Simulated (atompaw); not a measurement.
# Gallium: generating and testing a PAW (atompaw) potential

Aim: build the potential from the settings below, then test how well it stands in for the atom: scattering, ghost states and the plane-wave cutoff that it needs.

Program: atompaw 4.2.0.5. Reference atom: PBE, scalar-relativistic, spherical and spin-unpolarised. All values are calculated.

### 1 Starting point

Typed settings, in words:

| Quantity | Value |
| --- | --- |
| element | gallium (Ga, Z = 31) |
| type | PAW |
| frozen core | [Ar] |
| valence charge | 13 |
| reference configuration | 3d10 4s1.5 4p1.5 |
| partial waves | 4s (bound): rc 2.45 bohr; 4s channel at 1.6 Ry: rc 1.95 bohr; 4p (bound): rc 2.45 bohr; 4p channel at 0.35 Ry: rc 2.45 bohr; 3d (bound): rc 1.25 bohr; 3d channel at -0.55 Ry: rc 1.25 bohr |
| local potential | troulliermartins scheme with l = 3 at 0.5 Ry, radius 2.15 bohr |
| core correction | smooth core density matched at 1.90 bohr |
| augmentation charge | sinc compensation charge, radius 2.25 bohr; PAW radius 2.45 bohr; waves and projectors: custom rrkj vanderbiltortho |

An earlier all-electron run gives the scale for the radii.

All-electron outer shells of the reference configuration (PBE, scalar-relativistic, ld1.x):

| shell | level (eV) | outermost node (bohr) | outermost maximum (bohr) |
| --- | --- | --- | --- |
| 3s | -149.12 | 0.27 | 0.56 |
| 3p | -99.85 | 0.24 | 0.56 |
| 3d | -20.12 | – | 0.53 |
| 4s | -9.52 | 0.81 | 1.87 |
| 4p | -2.98 | 0.87 | 2.50 |

### 2 Generating the potential

Ga.input reads:

```
Ga 31
GGA-PBE scalarrelativistic loggrid 1500 logderivrange -3 5 201
4 4 3 0 0 0
4 0 1.5
4 1 1.5
0 0 0
c
c
c
v
c
c
v
v
2
2.45 2.25 2.15 1.90
y
1.6
n
y
0.35
n
y
-0.55
n
custom rrkj vanderbiltortho sinc
3 0.5 troulliermartins
2.45
1.95
2.45
2.45
1.25
1.25
PWSCFOUT
UPFDX 0.0125d0 UPFXMIN -7.d0 UPFZMESH 31.d0
END
```

Started as:

```console
$ atompaw < Ga.input > Ga.log
```

Output in the file Ga (summary file):

```text
 Completed calculations for Ga (AE)

 Exchange-correlation type: GGA, Perdew-Burke-Ernzerhof

 Radial integration grid is logarithmic 
 r0 =   2.7104631E-04 h =   8.4024356E-03   n =      1500 rmax =   8.0000000E+01

 Scalar relativistic calculation

 AEatom converged in  44 iterations
   nz     =  31.00
   delta  =       1.196389991469E-15

 All Electron Orbital energies:         
  n  l      occupancy      energy
  1  0      2.0000000E+00 -7.5196228E+02
  2  0      2.0000000E+00 -9.2849500E+01
  3  0      2.0000000E+00 -1.0960263E+01
  4  0      1.5000000E+00 -6.9974316E-01
  2  1      6.0000000E+00 -8.0833450E+01
  3  1      6.0000000E+00 -7.3391997E+00
  4  1      1.5000000E+00 -2.1895197E-01
  3  2      1.0000000E+01 -1.4790482E+00

 Total energy
   Total                    :    -3887.63838249176024

 ---
 Completed calculations for Ga (SC)

 Exchange-correlation type: GGA, Perdew-Burke-Ernzerhof

 Radial integration grid is logarithmic 
 r0 =   2.7104631E-04 h =   8.4024356E-03   n =      1500 rmax =   8.0000000E+01

 Scalar relativistic calculation

 SCatom converged in   4 iterations
   nz     =  31.00
   delta  =       3.439312766903E-16

 Valence Electron Orbital energies:         
  n  l      occupancy      energy
   4  0      1.5000000E+00 -6.9974316E-01
   4  1      1.5000000E+00 -2.1895197E-01
   3  2      1.0000000E+01 -1.4790482E+00

 Total energy
   Total                    :    -3887.63838249823175
   Valence                  :     -277.47337627967664

 PAW parameters: 
       lmax =            2
         rc =    2.4677625121487390     
        irc =         1086
   rc_shape =    2.2498745245581104     
    rc_vloc =    2.1572992689292163     
    rc_core =    1.9018054861626086     
   Vloc: Norm-conserving Troullier-Martins with l= 3;e=   5.0000E-01
   Projector type: RRKJ pseudization + Vanderbilt ortho.
   Sinc^2 compensation charge shape zeroed at   2.2499E+00

 Number of basis functions     6
 No.   n  nodes  l      Energy         Cp coeff         Occ
  1    4    3    0   -0.6997432E+00  0.1167448E+02  0.1500000E+01
  2  999    4    0    0.1600000E+01  0.1204868E+01  0.0000000E+00
  3    4    2    1   -0.2189520E+00  0.7567230E+03  0.1500000E+01
  4  999    3    1    0.3500000E+00  0.1058757E+03  0.0000000E+00
  5    3    0    2   -0.1479048E+01 -0.1143221E+03  0.1000000E+02
  6  999    1    2   -0.5500000E+00 -0.3874191E+03  0.0000000E+00

 Eigenvalues of overlap operator (in the basis of projectors):
    1        1.33258422E-01
    2        4.25851552E-01
    3        3.96905482E+00
    4        2.27806951E+01
    5        3.82120327E+02
    6        3.31613750E+05

 Orbital leakage outside PAW augmentation regions
   orb  is_core?  %out_of_sphere
   1 0    T          -0.00
   2 0    T           0.00
   3 0    T           0.00
   4 0    F          37.20
   2 1    T           0.00
   3 1    T           0.01
   4 1    F          68.06
   3 2    F           0.72

 Summary of PAW energies
   Total valence energy     :   -277.47338002347146
   Smooth energy            :     36.88409762534704
   One center               :   -314.35747764881847
   Smooth kinetic           :     56.69404107740107
   Vloc energy              :    -12.88695035745255
   Smooth exch-corr         :     -8.96514626768117
   One-center xc            :   -141.90675662914575
```

Run time: 13 s. Hardware: 1 thread of AMD EPYC 7R43, shared host.

All-electron and pseudo partial waves u(r) = r·R(r), from the program's wave files:

| r (bohr) | 4s AE | 4s PS |
| --- | --- | --- |
| 0.094 | 0.1161 | 0.0736 |
| 0.188 | 0.1586 | 0.1464 |
| 0.283 | -0.0593 | 0.2182 |
| 0.377 | -0.2458 | 0.2868 |
| 0.471 | -0.3181 | 0.3523 |
| 0.565 | -0.2895 | 0.4139 |
| 0.660 | -0.1960 | 0.4717 |
| 0.754 | -0.0721 | 0.5240 |
| 0.848 | 0.0605 | 0.5711 |
| 0.942 | 0.1886 | 0.6126 |
| 1.037 | 0.3060 | 0.6488 |
| 1.131 | 0.4069 | 0.6788 |
| 1.225 | 0.4916 | 0.7032 |
| 1.319 | 0.5606 | 0.7221 |
| 1.413 | 0.6149 | 0.7357 |
| 1.508 | 0.6563 | 0.7443 |
| 1.602 | 0.6855 | 0.7482 |
| 1.696 | 0.7046 | 0.7478 |
| 1.790 | 0.7151 | 0.7437 |
| 1.885 | 0.7182 | 0.7360 |
| 1.979 | 0.7150 | 0.7253 |
| 2.073 | 0.7067 | 0.7121 |
| 2.167 | 0.6942 | 0.6965 |
| 2.262 | 0.6781 | 0.6788 |
| 2.356 | 0.6594 | 0.6595 |
| 2.450 | 0.6386 | 0.6386 |

### 3 Does it scatter like the atom?

Taken from the files of the generation run. The phase is arctan(r·u′/u) with u = r·R, unwrapped, with energies in Ry. A pole is an energy at which the radial function vanishes at the test radius. The pseudo phase is shifted by a multiple of π to meet the all-electron one at the reference energy. Levels narrower than the energy grid can be missing from the poles. The last column is the largest difference on the grid between −1 and +1 Ry.

| channel | radius (bohr) | reference (Ry) | poles AE | poles PS | window around the reference with phases within 0.05 rad (Ry) | largest difference near zero (rad) |
| --- | --- | --- | --- | --- | --- | --- |
| s | 2.47 | -0.70 | 0.67 | 0.67 | below 3.5 | 0.000 |
| p | 2.47 | -0.22 | 1.84 | 1.83 | below 4.1 | 0.000 |
| d | 2.47 | -1.48 | -1.43, 3.92 | -1.43, 3.94 | the whole range | 0.001 |

Phases (rad) along the scan:

| E (Ry) | d AE | d PS | s AE | s PS |
| --- | --- | --- | --- | --- |
| -3.00 | 1.339 | 1.339 | 1.269 | 1.268 |
| -2.52 | 1.315 | 1.315 | 1.216 | 1.215 |
| -2.04 | 1.274 | 1.274 | 1.124 | 1.124 |
| -1.56 | 0.824 | 0.824 | 0.925 | 0.924 |
| -1.08 | -1.830 | -1.830 | 0.282 | 0.281 |
| -0.60 | -1.909 | -1.909 | -0.921 | -0.921 |
| -0.12 | -1.998 | -1.998 | -1.352 | -1.352 |
| 0.36 | -2.147 | -2.147 | -1.510 | -1.510 |
| 0.84 | -2.470 | -2.469 | -1.597 | -1.597 |
| 1.32 | -3.248 | -3.245 | -1.660 | -1.660 |
| 1.80 | -4.050 | -4.047 | -1.716 | -1.717 |
| 2.28 | -4.387 | -4.385 | -1.778 | -1.779 |
| 2.76 | -4.541 | -4.539 | -1.858 | -1.861 |
| 3.24 | -4.630 | -4.628 | -1.984 | -2.001 |
| 3.72 | -4.691 | -4.689 | -2.235 | -2.333 |
| 4.20 | -4.739 | -4.737 | -2.858 | -3.405 |
| 4.68 | -4.783 | -4.781 | -3.781 | -4.324 |

### 4 Plane-wave convergence, by spherical Bessel functions

This step uses the generator's waves and projectors in a separate script. Basis: spherical Bessel functions vanishing at 20 bohr, q² up to the cutoff; potential fixed at the reference.

All-electron valence levels (Ry): 4s -0.6997, 4p -0.2190, 3d -1.4790. The lowest levels of each channel (Ry) by cutoff; the last column sums, over occupied levels, occupation times the distance from the level at 400 Ry. A positive value at high cutoff is not a bound level.

| cutoff (Ry) | s #1 | p #1 | d #1 | f #1 | Σ f·Δε (mRy) |
| --- | --- | --- | --- | --- | --- |
| 8 | -0.6997 | -0.2182 | 0.0433 | 0.1021 | 15225.4 |
| 15 | -0.6997 | -0.2190 | 0.0354 | 0.1021 | 15144.6 |
| 21 | -0.6998 | -0.2190 | -0.1099 | 0.1021 | 13691.3 |
| 35 | -0.6998 | -0.2190 | -0.8337 | 0.1021 | 6453.2 |
| 45 | -0.6998 | -0.2190 | -1.3242 | 0.1021 | 1548.5 |
| 60 | -0.6998 | -0.2190 | -1.4741 | 0.1021 | 49.8 |
| 80 | -0.6998 | -0.2190 | -1.4779 | 0.1021 | 12.0 |
| 90 | -0.6998 | -0.2190 | -1.4782 | 0.1021 | 8.3 |
| 110 | -0.6998 | -0.2190 | -1.4789 | 0.1021 | 1.9 |
| 140 | -0.6998 | -0.2190 | -1.4790 | 0.1021 | 1.0 |
| 160 | -0.6998 | -0.2190 | -1.4790 | 0.1021 | 0.5 |
| 200 | -0.6998 | -0.2190 | -1.4790 | 0.1021 | 0.2 |
| 400 | -0.6998 | -0.2190 | -1.4791 | 0.1021 | 0.0 |

The sum stays within 10 mRy from 90 Ry and within 1 mRy from 160 Ry. The sum leaves out empty levels, which can need more. Ghost test: no level below the all-electron spectrum of its channel (s, p, d, f tested).

### 5 What came out

| quantity | value |
| --- | --- |
| cutoffs for 10 and 1 mRy, occupied levels | 90 Ry and 160 Ry |
| bound ghosts | none found |
| largest phase difference near zero energy, channels read | 0.001 rad |
| lowest eigenvalue of the overlap (Bessel basis) | 0.637 (s) |
| share of valence orbitals outside the PAW sphere | 4s 37 %, 4p 68 %, 3d 1 % |
| UPF file | written |

By its cutoff, 90 Ry for the looser tolerance, it is hard. The slowest occupied level is 3d: taken alone it needs 90 Ry to come within 1 mRy, against 8 Ry for 4p. It is free of bound ghosts as far as tested. Near zero energy the phases of the channels with partial waves agree within 0.001 rad. All of this concerns the isolated atom, not yet a solid.
